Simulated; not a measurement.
# A Mg vacancy in rutile MgF2, 71 atoms, charge −2, part 2 of 3

unnamed code, PAW.

## Step 3: Single point with HSE06

in.yaml reads:

```yaml
crystal:
  lattice:
    - [9.277031, 0.000000, 0.000000]
    - [0.000000, 9.277031, 0.000000]
    - [0.000000, 0.000000, 9.187052]
  atoms:
    - { symbol: Mg, position: [0.000064, 0.000258, 0.000004] }
    - { symbol: Mg, position: [0.000044, 0.000256, 0.333022] }
    - { symbol: Mg, position: [0.000058, 0.000251, 0.666032] }
    - { symbol: Mg, position: [0.000057, 0.500253, 0.999426] }
    - { symbol: Mg, position: [0.000064, 0.500238, 0.333023] }
    - { symbol: Mg, position: [0.000051, 0.500250, 0.666625] }
    - { symbol: Mg, position: [0.500049, 0.000256, 0.999433] }
    - { symbol: Mg, position: [0.500081, 0.000210, 0.333031] }
    - { symbol: Mg, position: [0.500053, 0.000248, 0.666625] }
    - { symbol: Mg, position: [0.500078, 0.500248, 0.007381] }
    - { symbol: Mg, position: [0.500066, 0.500254, 0.658620] }
    - { symbol: Mg, position: [0.255208, 0.255392, 0.169092] }
    - { symbol: Mg, position: [0.255177, 0.255368, 0.496948] }
    - { symbol: Mg, position: [0.250022, 0.250220, 0.833011] }
    - { symbol: Mg, position: [0.250420, 0.749912, 0.166190] }
    - { symbol: Mg, position: [0.250408, 0.749899, 0.499890] }
    - { symbol: Mg, position: [0.251803, 0.748523, 0.833040] }
    - { symbol: Mg, position: [0.749699, 0.250600, 0.166175] }
    - { symbol: Mg, position: [0.749695, 0.250586, 0.499882] }
    - { symbol: Mg, position: [0.748319, 0.251963, 0.833030] }
    - { symbol: Mg, position: [0.744939, 0.745129, 0.169095] }
    - { symbol: Mg, position: [0.744918, 0.745093, 0.496948] }
    - { symbol: Mg, position: [0.750107, 0.750304, 0.833027] }
    - { symbol: F, position: [0.151949, 0.152055, 0.000591] }
    - { symbol: F, position: [0.149125, 0.149224, 0.333008] }
    - { symbol: F, position: [0.151956, 0.152048, 0.665437] }
    - { symbol: F, position: [0.142862, 0.658276, 0.996273] }
    - { symbol: F, position: [0.145877, 0.656529, 0.333032] }
    - { symbol: F, position: [0.142871, 0.658262, 0.669789] }
    - { symbol: F, position: [0.658183, 0.142934, 0.996261] }
    - { symbol: F, position: [0.656444, 0.145931, 0.333030] }
    - { symbol: F, position: [0.658179, 0.142932, 0.669786] }
    - { symbol: F, position: [0.653939, 0.653936, 0.996560] }
    - { symbol: F, position: [0.658578, 0.658657, 0.333009] }
    - { symbol: F, position: [0.653927, 0.653956, 0.669498] }
    - { symbol: F, position: [0.346212, 0.346540, 0.996549] }
    - { symbol: F, position: [0.341452, 0.341927, 0.333034] }
    - { symbol: F, position: [0.346229, 0.346540, 0.669459] }
    - { symbol: F, position: [0.341918, 0.857597, 0.996251] }
    - { symbol: F, position: [0.343676, 0.854549, 0.333032] }
    - { symbol: F, position: [0.341926, 0.857571, 0.669810] }
    - { symbol: F, position: [0.857236, 0.342245, 0.996268] }
    - { symbol: F, position: [0.854254, 0.343952, 0.333026] }
    - { symbol: F, position: [0.857245, 0.342227, 0.669794] }
    - { symbol: F, position: [0.848166, 0.848463, 0.000603] }
    - { symbol: F, position: [0.850979, 0.851275, 0.333031] }
    - { symbol: F, position: [0.848174, 0.848459, 0.665451] }
    - { symbol: F, position: [0.097539, 0.402926, 0.164851] }
    - { symbol: F, position: [0.097527, 0.402929, 0.501200] }
    - { symbol: F, position: [0.100500, 0.404255, 0.833029] }
    - { symbol: F, position: [0.097843, 0.902362, 0.165682] }
    - { symbol: F, position: [0.097848, 0.902362, 0.500355] }
    - { symbol: F, position: [0.097177, 0.903014, 0.833019] }
    - { symbol: F, position: [0.608637, 0.391375, 0.141945] }
    - { symbol: F, position: [0.608723, 0.391449, 0.524097] }
    - { symbol: F, position: [0.598280, 0.401912, 0.833027] }
    - { symbol: F, position: [0.597271, 0.902653, 0.164849] }
    - { symbol: F, position: [0.597285, 0.902651, 0.501204] }
    - { symbol: F, position: [0.595949, 0.899705, 0.833036] }
    - { symbol: F, position: [0.402852, 0.097839, 0.164891] }
    - { symbol: F, position: [0.402844, 0.097822, 0.501168] }
    - { symbol: F, position: [0.404178, 0.100815, 0.833017] }
    - { symbol: F, position: [0.391467, 0.609149, 0.141850] }
    - { symbol: F, position: [0.391459, 0.609117, 0.524099] }
    - { symbol: F, position: [0.401841, 0.598591, 0.832987] }
    - { symbol: F, position: [0.902251, 0.098135, 0.165672] }
    - { symbol: F, position: [0.902267, 0.098145, 0.500370] }
    - { symbol: F, position: [0.902938, 0.097487, 0.833017] }
    - { symbol: F, position: [0.902585, 0.597566, 0.164868] }
    - { symbol: F, position: [0.902578, 0.597569, 0.501177] }
    - { symbol: F, position: [0.899627, 0.596252, 0.833024] }
  symmetry: { detect: false }
kpoints:
  mp_grid: { grid: [1, 1, 1], shift: [0.25, 0.25, 0.25] }
hamiltonian:
  xc: hse06
total_charge: -2
scf:
  occupations: { method: fermi_dirac, width: 0.01 }
output:
  forces: true
  eigenvalues: true
  populations: true
  charged_corrections: { epsilon: 5.2 }
  eigenstates: { kpoints: [[0.25, 0.25, 0.25]], e_range: [-6.0, 6.0], localisation: true }
```

The run is started by

```sh
dft run in.yaml --threads 8 --pin off --max-ram 118750MiB --runs-dir r --events-out ev --progress --plain --backend cuda --devices 0, --max-vram 170GiB
```

What it wrote:

```text
Pseudopotentials: kind: paw
Functional definition: HSE06
  parameter a = 0.25
  parameter omega = 0.11/bohr
  exchange = pbe_x - a*pbe_x_sr(omega) + a*exact_x_sr(omega)
  correlation = pbe_c
Crystal: 71 atoms, lattice volume = 790.668 Å³
Basis set: ecut = 420 eV, 15451 PW (Γ), exchange–correlation on 128×128×128 points (8 copies of the dense FFT grid, shifted against one another)
Bands: 355, of which v1, the nominal top of the filled ones, is band 284 counted from 1 (283 counted from 0)
Symmetry: 1 space group operations
k-points: 1
Non-local potential: Mg, projectors of the file, l = 0: 3, l = 1: 2, l = 2: 1
Non-local potential: F, projectors of the file, l = 0: 2, l = 1: 2, l = 2: 1
PAW form: soft (Blöchl's): semilocal exchange-correlation on the pseudo side does not see the compensation charge
PAW frozen core: Mg, regenerated for the run's functional, and the local potential with it (the file was generated under x = pbe(κ = 0.804, μ = 0.2195149727645171), c = pbe(β = 0.06672455060314922))
PAW frozen core: F, regenerated for the run's functional, and the local potential with it (the file was generated under x = pbe(κ = 0.804, μ = 0.2195149727645171), c = pbe(β = 0.06672455060314922))
PAW one-centre angular grid: Mg, 110 points (default); XC on 96 Gauss nodes
PAW one-centre angular grid: F, 110 points (default); XC on 64 Gauss nodes
Initial density: superposition of atomic densities (neutral atoms scaled as one to the charged cell's electrons: chi_scale 0, normalization atom), corrected by the library's trained network
Initial wavefunctions: pseudopotential atomic-orbital guess
Functional: x = pbe(κ = 0.804, μ = 0.2195149727645171), c = pbe(β = 0.06672455060314922), warm-up for x = pbe(κ = 0.804, μ = 0.2195149727645171) + 0.25 (exact − pbe) at short range (hse, ω = 0.20786987370883472 Å⁻¹), c = pbe(β = 0.06672455060314922); HSE06 as pw.x's `hse` composes it (authors' and Libxc's form: `xc: wpbeh`)
SCF iter   1: F=—  HF=-83151.717048 eV  |F-HF|=—  |Δ(HF+E_count)|=         —  Δρ=1.13e-2  dr2=5.98e-1  ethr=1.77e-3  ⟨swp⟩=15.0  Hψ=1695  notcnv=0
preconditioner: auto → none  [insulator: Δε(μ)=7.034 eV  Ē_g=19.552 eV  σ=0.010 eV  W_gap=1.00  n_scr=250 (ndim 8)  ℏωp=25.9 eV  f_vac=0.114  D(μ)=0.00/eV (n_scr^D=0)]
SCF iter   2: F=—  HF=-83151.525921 eV  |F-HF|=—  |Δ(HF+E_count)|=   1.91e-1  Δρ=3.65e-3  dr2=6.39e-2  ethr=1.05e-4  ⟨swp⟩=9.0  Hψ=1026  notcnv=0  defer=1
SCF iter   3: F=—  HF=-83151.509575 eV  |F-HF|=—  |Δ(HF+E_count)|=   1.63e-2  Δρ=1.33e-3  dr2=9.76e-3  ethr=1.12e-5  ⟨swp⟩=11.0  Hψ=1010  notcnv=0  defer=9
[... 1 line left out ...]
SCF 1 stopped early in 4 iterations: F = -83151.508895 eV  dr2 = 1.56e-3
Initial density: handed on by an earlier stage of this run
Initial wavefunctions: those handed on with the density
Functional: x = pbe(κ = 0.804, μ = 0.2195149727645171) + 0.25 (exact − pbe) at short range (hse, ω = 0.20786987370883472 Å⁻¹), c = pbe(β = 0.06672455060314922); HSE06 as pw.x's `hse` composes it (authors' and Libxc's form: `xc: wpbeh`)
[... 1 line left out ...]
Frozen-core exchange: fock
[... 8 lines left out ...]
SCF 2 stopped early in 6 iterations: F = -83153.773063 eV  dr2 = 1.80e-5
  Residual-converged pass: ⟨swp⟩=4.0  Hψ=996  notcnv=0  max |occ|·‖R‖ = 5.3e-6 eV (tolerance 6.7e-6 eV)  dr2=1.80e-5  dr2_onsite=7.86e-7  max |Δocc| = 0.0e0
[... from here the SCF cycle lines were not kept, up to the last twenty ...]
hybrid outer 1: dexx = +1.303e-1 eV, tail = 6.44e-4 eV
[... 4 lines left out ...]
SCF iter   4: F=—  HF=-83153.774591 eV  |F-HF|=—  |Δ(HF+E_count)|=   2.00e-7  Δρ=7.07e-6  dr2=2.28e-7  ethr=1.10e-10  ⟨swp⟩=6.0  Hψ=951  notcnv=0  defer=7
SCF iter   5: F=—  HF=-83153.774591 eV  |F-HF|=—  |Δ(HF+E_count)|=   5.58e-8  Δρ=1.89e-6  dr2=2.71e-8  ethr=2.86e-11  ⟨swp⟩=7.0  Hψ=745  notcnv=0  defer=5
SCF iter   6: F=-83153.774591 eV  HF=-83153.774591 eV  |F-HF|=3.95e-8  |Δ(HF+E_count)|=   1.29e-7  Δρ=3.20e-6  dr2=4.35e-8  ethr=6.11e-12 (applied; sched 2.03e-12)  ⟨swp⟩=7.0  Hψ=939  notcnv=0  defer=13
[... 59 lines left out ...]
  atom  30  F     -0.01184506     0.01765804    -0.00904904
  atom  31  F     -0.00713145     0.00816542     0.00011223
  atom  32  F     -0.01192296     0.01825947     0.00894954
  atom  33  F      0.02372136     0.02461217    -0.00080814
  atom  34  F      0.10482421     0.10482161    -0.00010654
  atom  35  F      0.02306092     0.02392213     0.00033973
  atom  36  F     -0.02331230    -0.02352787    -0.00041301
  atom  37  F     -0.10353968    -0.10613612     0.00001681
  atom  38  F     -0.02420965    -0.02446085     0.00124314
  atom  39  F      0.01152636    -0.01813224    -0.00838623
  atom  40  F      0.00735434    -0.00826629     0.00010173
  atom  41  F      0.01183087    -0.01782427     0.00811109
  atom  42  F     -0.01753492     0.01114093    -0.00870679
  atom  43  F     -0.00791725     0.00697513    -0.00022080
  atom  44  F     -0.01729739     0.01148980     0.00874175
  atom  45  F      0.00189034     0.00126099    -0.01636957
  atom  46  F      0.00185521     0.00180625    -0.00013010
  atom  47  F      0.00123962     0.00084585     0.01597789
  atom  48  F     -0.00928749     0.01457947    -0.00173737
  atom  49  F     -0.00899222     0.01401555     0.00168429
  atom  50  F     -0.01105174     0.00835162    -0.00051192
  atom  51  F     -0.01683554     0.01741262    -0.00254323
  atom  52  F     -0.01687858     0.01745166     0.00318784
  atom  53  F     -0.02355904     0.02428452     0.00002834
  atom  54  F      0.03807232    -0.03614458    -0.05552720
  atom  55  F      0.03720156    -0.03733217     0.05530902
  atom  56  F      0.02947876    -0.02896301    -0.00090196
  atom  57  F     -0.01356088     0.00975486    -0.00124476
  atom  58  F     -0.01408908     0.00969769     0.00140363
  atom  59  F     -0.00795715     0.01125855    -0.00033050
  atom  60  F      0.01357482    -0.00932268    -0.00206000
  atom  61  F      0.01362190    -0.00897661     0.00188706
  atom  62  F      0.00759269    -0.01141293     0.00029414
  atom  63  F     -0.03823708     0.03603800    -0.05365532
  atom  64  F     -0.03762762     0.03640449     0.05551539
  atom  65  F     -0.02895421     0.02813551     0.00094283
  atom  66  F      0.01733728    -0.01736013    -0.00256576
  atom  67  F      0.01700200    -0.01758191     0.00260706
  atom  68  F      0.02343622    -0.02400628     0.00025893
  atom  69  F      0.00866355    -0.01403121    -0.00146708
  atom  70  F      0.00905617    -0.01453642     0.00192800
  atom  71  F      0.01102281    -0.00824304    -0.00003619
  max |Σ_I F_I| component: 2.68e-5 eV/Å
--- Charged-cell corrections in eV (Makov–Payne, q = -2.000 e, ε = 5.200) ---
  F (periodic)     = -83153.774592  (uncorrected; the corrections below are reported, never added to it)
  E_corr1          = +1.699305  (monopole, q²α_M/2εL)
  F Makov-Payne    = -83152.075287  (F + E_corr1; no measured alignment; for a localised charge, not one spread in a band: unchecked)
--- Band table (eV) ---
[... 1 line left out ...]
--- Löwdin populations: 71 sites ---
  site symbol       q [e]
     0     Mg      8.3241
     1     Mg      8.3241
     2     Mg      8.3241
     3     Mg      8.3240
     4     Mg      8.3219
     5     Mg      8.3240
     6     Mg      8.3240
     7     Mg      8.3219
     8     Mg      8.3240
     9     Mg      8.3198
    10     Mg      8.3198
    11     Mg      8.3219
    12     Mg      8.3219
    13     Mg      8.3238
    14     Mg      8.3215
    15     Mg      8.3215
    16     Mg      8.3251
    17     Mg      8.3215
    18     Mg      8.3215
    19     Mg      8.3251
    20     Mg      8.3219
    21     Mg      8.3219
    22     Mg      8.3238
    23      F      7.7991
    24      F      7.8003
    25      F      7.7991
    26      F      7.7984
    27      F      7.7979
    28      F      7.7985
    29      F      7.7984
    30      F      7.7979
    31      F      7.7984
    32      F      7.7986
    33      F      7.8047
    34      F      7.7986
    35      F      7.7986
    36      F      7.8047
    37      F      7.7986
    38      F      7.7985
    39      F      7.7979
    40      F      7.7984
    41      F      7.7985
    42      F      7.7979
    43      F      7.7984
    44      F      7.7991
    45      F      7.8003
    46      F      7.7991
    47      F      7.7978
    48      F      7.7978
    49      F      7.7984
    50      F      7.7993
    51      F      7.7993
    52      F      7.7990
    53      F      7.8133
    54      F      7.8133
    55      F      7.8008
    56      F      7.7978
    57      F      7.7978
    58      F      7.7984
    59      F      7.7978
    60      F      7.7978
    61      F      7.7984
    62      F      7.8133
    63      F      7.8133
    64      F      7.8009
    65      F      7.7993
    66      F      7.7993
    67      F      7.7990
    68      F      7.7978
    69      F      7.7978
    70      F      7.7984
  spilling = 0.003823 (of n_electrons = 568.000000)
```

Wall time 12 s (1 × NVIDIA GB200 with 8 threads of Arm Neoverse-V2, shared host); peak host memory 2.9 GiB.

Spacing of the frontier levels at the single k point (¼, ¼, ¼): 9.22 eV (1.050 to 10.272 eV).

The states next to the gap (eigenstates.tsv), from the top filled level:

| level (eV) | spin | filling | atoms sharing it | main element | its share | largest atom |
| --- | --- | --- | --- | --- | --- | --- |
| -0.23 | both | 2.00 | 5.8 | F | 0.98 | F63 (0.21) |
| -0.19 | both | 2.00 | 5.3 | F | 0.99 | F55 (0.22) |
| -0.12 | both | 2.00 | 8.0 | F | 0.98 | F37 (0.16) |
| -0.11 | both | 2.00 | 7.7 | F | 0.97 | F34 (0.19) |
| -0.08 | both | 2.00 | 6.7 | F | 0.98 | F64 (0.19) |
| -0.03 | both | 2.00 | 7.0 | F | 0.99 | F34 (0.20) |
| 0.00 | both | 2.00 | 7.6 | F | 0.98 | F54 (0.15) |
| 9.22 | both | 0.00 | 67.1 | F | 0.73 | – |

The largest force by HSE06 is 0.15 eV/Å, on F37: the geometry is not this level's minimum.

[end of part 2 of 3]
